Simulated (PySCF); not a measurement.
# PbF: changing the method, part 2 of 2

PySCF 2.14.0; each run moves one setting of the base script, with the edits that it forces. The steps go on from the part before.

## Step 5: Gradient

Run 3 changes step after the SCF: tddft → gradient.

Contents of input.py:

```python
from pyscf import gto, scf

mol = gto.M(
    atom='Pb 0 0 0; F 0 0 2.01',
    basis='crenbl',
    ecp={'Pb': 'crenbl', 'F': 'crenbl'},
    charge=0,
    spin=1,
    verbose=4,
)
mf = scf.UHF(mol)
mf.kernel()
mf.nuc_grad_method().kernel()
mf.dip_moment()
print('orbital energies (hartree):', [e[max(0, n-3):n+3].round(4) for e, n in zip(mf.mo_energy, mol.nelec)])
```

Command:

```bash
$ OMP_NUM_THREADS=1 python input.py
```

What it wrote:

```text
[... 36 set-up lines left out, the same as in an earlier log ...]
init E= -73.7541576905975

[... the frontier-level lines of each cycle are left out ...]

cycle= 1 E= -83.4232048802141  delta_E= -9.67  |g|= 0.831  |ddm|= 2.11
cycle= 2 E= -83.6123651046974  delta_E= -0.189  |g|= 0.373  |ddm|= 2.01
cycle= 3 E= -83.6500710246094  delta_E= -0.0377  |g|= 0.0686  |ddm|= 0.306
cycle= 4 E= -83.6515775137897  delta_E= -0.00151  |g|= 0.0175  |ddm|= 0.0537
cycle= 5 E= -83.6517362400237  delta_E= -0.000159  |g|= 0.00303  |ddm|= 0.032
cycle= 6 E= -83.6517532993085  delta_E= -1.71e-05  |g|= 0.000736  |ddm|= 0.0167
cycle= 7 E= -83.6517540812035  delta_E= -7.82e-07  |g|= 0.000277  |ddm|= 0.00313
cycle= 8 E= -83.6517542086151  delta_E= -1.27e-07  |g|= 7.1e-05  |ddm|= 0.00136
cycle= 9 E= -83.651754216603  delta_E= -7.99e-09  |g|= 2.09e-05  |ddm|= 0.000198
cycle= 10 E= -83.6517542175276  delta_E= -9.25e-10  |g|= 6.08e-06  |ddm|= 0.000115
Extra cycle  E= -83.6517542175922  delta_E= -6.46e-11  |g|= 3.74e-06  |ddm|= 1.66e-05
converged SCF energy = -83.6517542175922  <S^2> = 0.75851875  2S+1 = 2.0085007

******** <class 'pyscf.grad.uhf.Gradients'> for <class 'pyscf.scf.uhf.UHF'> ********
unit = Eh/Bohr
--------------- UHF gradients ---------------
         x                y                z
0 Pb     0.0000000000    -0.0000000000     0.0783127463
1 F    -0.0000000000     0.0000000000    -0.0783127463
----------------------------------------------
Dipole moment(X, Y, Z, Debye):  0.00000,  0.00000, -3.75987
orbital energies (hartree): [array([-0.5514, -0.4781, -0.257 , -0.011 ,  0.0708,  0.1628]), array([-0.5513, -0.5481, -0.4499,  0.0039,  0.0411,  0.0849])]
```

Wall time 0.96 s (1 thread of AMD EPYC 9R14, shared host).

This run: E(SCF) = -83.651754 Eh (no change), 10 cycles, ⟨S²⟩ = 0.759, μ = 3.76 D, gradient on the second atom -0.0783 Eh/bohr.

## Step 6: Number of roots 1

Run 4 changes number of roots: 6 → 1.

Contents of input.py:

```python
from pyscf import gto, scf, tdscf

mol = gto.M(
    atom='Pb 0 0 0; F 0 0 2.01',
    basis='crenbl',
    ecp={'Pb': 'crenbl', 'F': 'crenbl'},
    charge=0,
    spin=1,
    verbose=4,
)
mf = scf.UHF(mol)
mf.kernel()
td = tdscf.TDHF(mf)
td.nstates = 1
td.kernel()
td.analyze(verbose=3)
mf.dip_moment()
print('orbital energies (hartree):', [e[max(0, n-3):n+3].round(4) for e, n in zip(mf.mo_energy, mol.nelec)])
```

Command:

```bash
$ OMP_NUM_THREADS=1 python input.py
```

What it wrote:

```text
[... 36 set-up lines left out, the same as in an earlier log ...]
init E= -73.7541576905975

[... the frontier-level lines of each cycle are left out ...]

cycle= 1 E= -83.4232048802141  delta_E= -9.67  |g|= 0.831  |ddm|= 2.11
cycle= 2 E= -83.6123651046974  delta_E= -0.189  |g|= 0.373  |ddm|= 2.01
cycle= 3 E= -83.6500710246094  delta_E= -0.0377  |g|= 0.0686  |ddm|= 0.306
cycle= 4 E= -83.6515775137897  delta_E= -0.00151  |g|= 0.0175  |ddm|= 0.0537
cycle= 5 E= -83.6517362400237  delta_E= -0.000159  |g|= 0.00303  |ddm|= 0.032
cycle= 6 E= -83.6517532993085  delta_E= -1.71e-05  |g|= 0.000736  |ddm|= 0.0167
cycle= 7 E= -83.6517540812035  delta_E= -7.82e-07  |g|= 0.000277  |ddm|= 0.00313
cycle= 8 E= -83.6517542086151  delta_E= -1.27e-07  |g|= 7.1e-05  |ddm|= 0.00136
cycle= 9 E= -83.651754216603  delta_E= -7.99e-09  |g|= 2.09e-05  |ddm|= 0.000198
cycle= 10 E= -83.6517542175276  delta_E= -9.25e-10  |g|= 6.08e-06  |ddm|= 0.000115
Extra cycle  E= -83.6517542175922  delta_E= -6.46e-11  |g|= 3.74e-06  |ddm|= 1.66e-05
converged SCF energy = -83.6517542175922  <S^2> = 0.75851875  2S+1 = 2.0085007

******** <class 'pyscf.tdscf.uhf.TDHF'> for <class 'pyscf.scf.uhf.UHF'> ********
nstates = 1
deg_eia_thresh = 1.000e-03
wfnsym = None
conv_tol = 1e-05
eigh lindep = 1e-12
eigh level_shift = 0
eigh max_cycle = 100

Excitation energies (eV)
[2.70515877]

** Excitation energies and oscillator strengths **
Excited State   1:      2.70516 eV    458.33 nm  f=0.0019
Dipole moment(X, Y, Z, Debye):  0.00000,  0.00000, -3.75987
orbital energies (hartree): [array([-0.5514, -0.4781, -0.257 , -0.011 ,  0.0708,  0.1628]), array([-0.5513, -0.5481, -0.4499,  0.0039,  0.0411,  0.0849])]
```

Wall time 5.6 s (1 thread of AMD EPYC 9R14, shared host).

Outcome: E(SCF) = -83.651754 Eh (no change), 10 cycles, ⟨S²⟩ = 0.759, μ = 3.76 D, excitations 2.71 eV.

## Step 7: MP2

Run 5 changes step after the SCF: tddft → mp2.

Contents of input.py:

```python
from pyscf import gto, scf, mp

mol = gto.M(
    atom='Pb 0 0 0; F 0 0 2.01',
    basis='crenbl',
    ecp={'Pb': 'crenbl', 'F': 'crenbl'},
    charge=0,
    spin=1,
    verbose=4,
)
mf = scf.UHF(mol)
mf.kernel()
mp.MP2(mf).kernel()
mf.dip_moment()
print('orbital energies (hartree):', [e[max(0, n-3):n+3].round(4) for e, n in zip(mf.mo_energy, mol.nelec)])
```

Command:

```bash
$ OMP_NUM_THREADS=1 python input.py
```

What it wrote:

```text
[... 36 set-up lines left out, the same as in an earlier log ...]
init E= -73.7541576905975

[... the frontier-level lines of each cycle are left out ...]

cycle= 1 E= -83.4232048802141  delta_E= -9.67  |g|= 0.831  |ddm|= 2.11
cycle= 2 E= -83.6123651046974  delta_E= -0.189  |g|= 0.373  |ddm|= 2.01
cycle= 3 E= -83.6500710246094  delta_E= -0.0377  |g|= 0.0686  |ddm|= 0.306
cycle= 4 E= -83.6515775137897  delta_E= -0.00151  |g|= 0.0175  |ddm|= 0.0537
cycle= 5 E= -83.6517362400237  delta_E= -0.000159  |g|= 0.00303  |ddm|= 0.032
cycle= 6 E= -83.6517532993085  delta_E= -1.71e-05  |g|= 0.000736  |ddm|= 0.0167
cycle= 7 E= -83.6517540812035  delta_E= -7.82e-07  |g|= 0.000277  |ddm|= 0.00313
cycle= 8 E= -83.6517542086151  delta_E= -1.27e-07  |g|= 7.1e-05  |ddm|= 0.00136
cycle= 9 E= -83.651754216603  delta_E= -7.99e-09  |g|= 2.09e-05  |ddm|= 0.000198
cycle= 10 E= -83.6517542175276  delta_E= -9.25e-10  |g|= 6.08e-06  |ddm|= 0.000115
Extra cycle  E= -83.6517542175922  delta_E= -6.46e-11  |g|= 3.74e-06  |ddm|= 1.66e-05
converged SCF energy = -83.6517542175922  <S^2> = 0.75851875  2S+1 = 2.0085007

******** <class 'pyscf.mp.ump2.UMP2'> ********
nocc = (np.int64(11), np.int64(10)), nmo = (48, 48)
E(UMP2) = -83.9983838022674  E_corr = -0.346629584675249
E(SCS-UMP2) = -83.9853125932078  E_corr = -0.333558375615649
E_corr(same-spin) = -0.0950736069169036
E_corr(oppo-spin) = -0.251555977758345
Dipole moment(X, Y, Z, Debye):  0.00000,  0.00000, -3.75987
orbital energies (hartree): [array([-0.5514, -0.4781, -0.257 , -0.011 ,  0.0708,  0.1628]), array([-0.5513, -0.5481, -0.4499,  0.0039,  0.0411,  0.0849])]
```

It took 0.74 s on 1 thread of AMD EPYC 9R14, shared host.

This run: E(SCF) = -83.651754 Eh (no change), 10 cycles, E(MP2) − E(SCF) = -0.34663 Eh, ⟨S²⟩ = 0.759, μ = 3.76 D (of the SCF density).

## Step 8: Number of roots 10

Run 6 changes number of roots: 6 → 10.

Contents of input.py:

```python
from pyscf import gto, scf, tdscf

mol = gto.M(
    atom='Pb 0 0 0; F 0 0 2.01',
    basis='crenbl',
    ecp={'Pb': 'crenbl', 'F': 'crenbl'},
    charge=0,
    spin=1,
    verbose=4,
)
mf = scf.UHF(mol)
mf.kernel()
td = tdscf.TDHF(mf)
td.nstates = 10
td.kernel()
td.analyze(verbose=3)
mf.dip_moment()
print('orbital energies (hartree):', [e[max(0, n-3):n+3].round(4) for e, n in zip(mf.mo_energy, mol.nelec)])
```

Command:

```bash
$ OMP_NUM_THREADS=1 python input.py
```

What it wrote:

```text
[... 36 set-up lines left out, the same as in an earlier log ...]
init E= -73.7541576905975

[... the frontier-level lines of each cycle are left out ...]

cycle= 1 E= -83.4232048802141  delta_E= -9.67  |g|= 0.831  |ddm|= 2.11
cycle= 2 E= -83.6123651046974  delta_E= -0.189  |g|= 0.373  |ddm|= 2.01
cycle= 3 E= -83.6500710246094  delta_E= -0.0377  |g|= 0.0686  |ddm|= 0.306
cycle= 4 E= -83.6515775137897  delta_E= -0.00151  |g|= 0.0175  |ddm|= 0.0537
cycle= 5 E= -83.6517362400237  delta_E= -0.000159  |g|= 0.00303  |ddm|= 0.032
cycle= 6 E= -83.6517532993085  delta_E= -1.71e-05  |g|= 0.000736  |ddm|= 0.0167
cycle= 7 E= -83.6517540812035  delta_E= -7.82e-07  |g|= 0.000277  |ddm|= 0.00313
cycle= 8 E= -83.6517542086151  delta_E= -1.27e-07  |g|= 7.1e-05  |ddm|= 0.00136
cycle= 9 E= -83.651754216603  delta_E= -7.99e-09  |g|= 2.09e-05  |ddm|= 0.000198
cycle= 10 E= -83.6517542175276  delta_E= -9.25e-10  |g|= 6.08e-06  |ddm|= 0.000115
Extra cycle  E= -83.6517542175922  delta_E= -6.46e-11  |g|= 3.74e-06  |ddm|= 1.66e-05
converged SCF energy = -83.6517542175922  <S^2> = 0.75851875  2S+1 = 2.0085007

******** <class 'pyscf.tdscf.uhf.TDHF'> for <class 'pyscf.scf.uhf.UHF'> ********
nstates = 10
deg_eia_thresh = 1.000e-03
wfnsym = None
conv_tol = 1e-05
eigh lindep = 1e-12
eigh level_shift = 0
eigh max_cycle = 100

Excitation energies (eV)
[2.70515877 4.33969198 5.91650246 6.26049974 6.36199697 6.60251889
 6.86912137 7.27482105 7.2908872  7.70722576]

** Excitation energies and oscillator strengths **
Excited State   1:      2.70516 eV    458.33 nm  f=0.0019
Excited State   2:      4.33969 eV    285.70 nm  f=0.0019
Excited State   3:      5.91650 eV    209.56 nm  f=0.0688
Excited State   4:      6.26050 eV    198.04 nm  f=0.0718
Excited State   5:      6.36200 eV    194.88 nm  f=0.0283
Excited State   6:      6.60252 eV    187.78 nm  f=0.3110
Excited State   7:      6.86912 eV    180.49 nm  f=0.2386
Excited State   8:      7.27482 eV    170.43 nm  f=0.1355
Excited State   9:      7.29089 eV    170.05 nm  f=0.0000
Excited State  10:      7.70723 eV    160.87 nm  f=0.3028
Dipole moment(X, Y, Z, Debye):  0.00000,  0.00000, -3.75987
orbital energies (hartree): [array([-0.5514, -0.4781, -0.257 , -0.011 ,  0.0708,  0.1628]), array([-0.5513, -0.5481, -0.4499,  0.0039,  0.0411,  0.0849])]
```

Wall time 9.4 s (1 thread of AMD EPYC 9R14, shared host).

This run: E(SCF) = -83.651754 Eh (no change), 10 cycles, ⟨S²⟩ = 0.759, μ = 3.76 D, excitations 2.71, 4.34, 5.92, 6.26, 6.36 eV.

Spectrum from the printed roots.

excitation energy (eV) (relative intensity): 2.71 (1), 4.34 (1), 5.92 (22), 6.26 (23), 6.36 (9), 6.60 (100), 6.87 (77), 7.27 (44), 7.71 (97)

## Step 9: Comparison

The summary covers parts 1 to 2.

| run | E(SCF) (hartree) | from base (eV) | cycles | gap, α spin (eV) | SCF dipole (D) | after the SCF |
| --- | --- | --- | --- | --- | --- | --- |
| base | -83.651754 | 0 | 10 | 6.69 | 3.76 | lowest root found 2.71 eV |
| pbe (UKS) | -85.734770 | not comparable | 10 | 0.14 | 3.10 | n/a |
| population analysis | -83.651754 | 0.0000 | 10 | 6.69 | 3.76 | n/a |
| gradient | -83.651754 | 0.0000 | 10 | 6.69 | 3.76 | n/a |
| number of roots 1 | -83.651754 | 0.0000 | 10 | 6.69 | 3.76 | lowest root found 2.71 eV |
| MP2 | -83.651754 | 0.0000 | 10 | 6.69 | 3.76 | MP2 correlation -9.432 eV |
| number of roots 10 | -83.651754 | 0.0000 | 10 | 6.69 | 3.76 | lowest root found 2.71 eV |

Wall time on 1 thread of AMD EPYC 9R14, shared host, start-up included: base 19 s; pbe (UKS) 1.4 s; population analysis 0.57 s; gradient 0.96 s; number of roots 1 5.6 s; MP2 0.74 s; number of roots 10 9.4 s.

What this shows: A lower total energy from another functional means nothing by itself.
